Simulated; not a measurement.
**CH4Cl2Si: single point from an input written key by key**

The task is a single point from an input written key by key, for CH4Cl2Si. SMILES: [SiH3]C(Cl)Cl.

Program: the Python package of the program. Level of theory: r2SCAN/def2-SVP. These are calculated values, not measurements.

### 1 The structure

Bond lengths: Si1–C2 1.790 Å, C2–Cl3 1.754 Å, C2–Cl4 1.817 Å, Si1–H5 1.543 Å, Si1–H6 1.536 Å, Si1–H7 1.495 Å, C2–H8 1.046 Å. Angles: Si1–C2–Cl3 109.1°, Si1–C2–Cl4 108.6°, Si1–C2–H8 113.7°, Cl3–C2–Cl4 108.8°, Cl3–C2–H8 107.1°, Cl4–C2–H8 109.4°, C2–Si1–H5 111.6°, C2–Si1–H6 112.6°, C2–Si1–H7 116.5°, H5–Si1–H6 102.3°, H5–Si1–H7 106.5°, H6–Si1–H7 106.1°.

Input file input.yaml:

```yaml
crystal:
  periodic: [false, false, false]
  atoms:
    - { symbol: Si, position_ang: [-0.1277, 0.8317, -0.1749] }
    - { symbol: C, position_ang: [0.0156, -0.917, 0.1795] }
    - { symbol: Cl, position_ang: [0.8236, -1.1267, 1.7217] }
    - { symbol: Cl, position_ang: [1.0221, -1.6921, -1.1197] }
    - { symbol: H, position_ang: [-0.9051, 1.0831, -1.4843] }
    - { symbol: H, position_ang: [-0.9821, 1.5755, 0.8618] }
    - { symbol: H, position_ang: [1.1512, 1.5971, -0.2857] }
    - { symbol: H, position_ang: [-0.9054, -1.4086, 0.2458] }
basis:
  gaussian: { orbitals: def2-SVP }
hamiltonian:
  xc: r2scan
output:
  forces: true
```

### 2 The code

ch4cl2si_deck.py

```python
'''CH4Cl2Si through the session interface.'''

import dft as az
import numpy as np
import pandas as pd

session = az.Session.from_deck('input.yaml')
data = session.plan(threads=1).execute().report

print(f'E = {data["free_energy_ev"]:.6f} eV = {data["free_energy_ev"] / 27.211386246:.7f} Ha')
print('converged:', data['converged'], ' doubts:', data['published_state_doubts'] or 'none')
symbols = ['Si', 'C', 'Cl', 'Cl', 'H', 'H', 'H', 'H']

forces = np.array(data['forces_ev_ang'])
print('largest force', round(float(np.linalg.norm(forces, axis=1).max()), 4), 'eV/A, rms', round(float(np.sqrt((forces ** 2).mean())), 4))
charges = data['charge_distribution']
table = pd.DataFrame({'atom': symbols, 'mulliken': charges['mulliken_charges_e'], 'lowdin': charges['lowdin_charges_e']})
print(table.round(3).to_string())
print('dipole (e A):', np.round(charges['dipole_moment_e_ang'], 4) + 0.0)
```

### 3 The run

Started as:

```sh
> python ch4cl2si_deck.py
```

Standard output:

```text
E = -34010.287068 eV = -1249.8549967 Ha
converged: True  doubts: none
largest force 4.1422 eV/A, rms 1.1246
  atom  mulliken  lowdin
0   Si     0.408   0.213
1    C    -0.168  -0.356
2   Cl    -0.094   0.217
3   Cl    -0.110   0.170
4    H    -0.064  -0.075
5    H    -0.063  -0.075
6    H    -0.041  -0.064
7    H     0.132  -0.030
dipole (e A): [-0.2225  0.0051  0.029 ]
```

Wall time 6 s (1 thread of Arm Neoverse V1, shared host); peak memory 0.24 GiB.

Lines on the test bed's own set-up are left out of the output.

### 4 Size and end state of the run

From the engine's report, whether the script printed it or not:

| item | value |
| --- | --- |
| SCF cycles in all | 15 |
| orbitals | 88 |
| total energy (eV) | -34010.28707 |

### 5 Outcome

```
     quantity           value
 total energy  -34010.2871 eV
largest force      4.142 eV/Å
dipole moment          1.08 D
```

Forces reach 4.14 eV/Å, so the atoms aren't at rest. Reading the output:
- The geometry is a force-field or estimated start, not a minimum of this method, and the basis set is short of its limit.
- The Löwdin charges here are taken after orthogonalising the functions within each atom; they differ from plain Löwdin charges, and their signs can be unphysical.
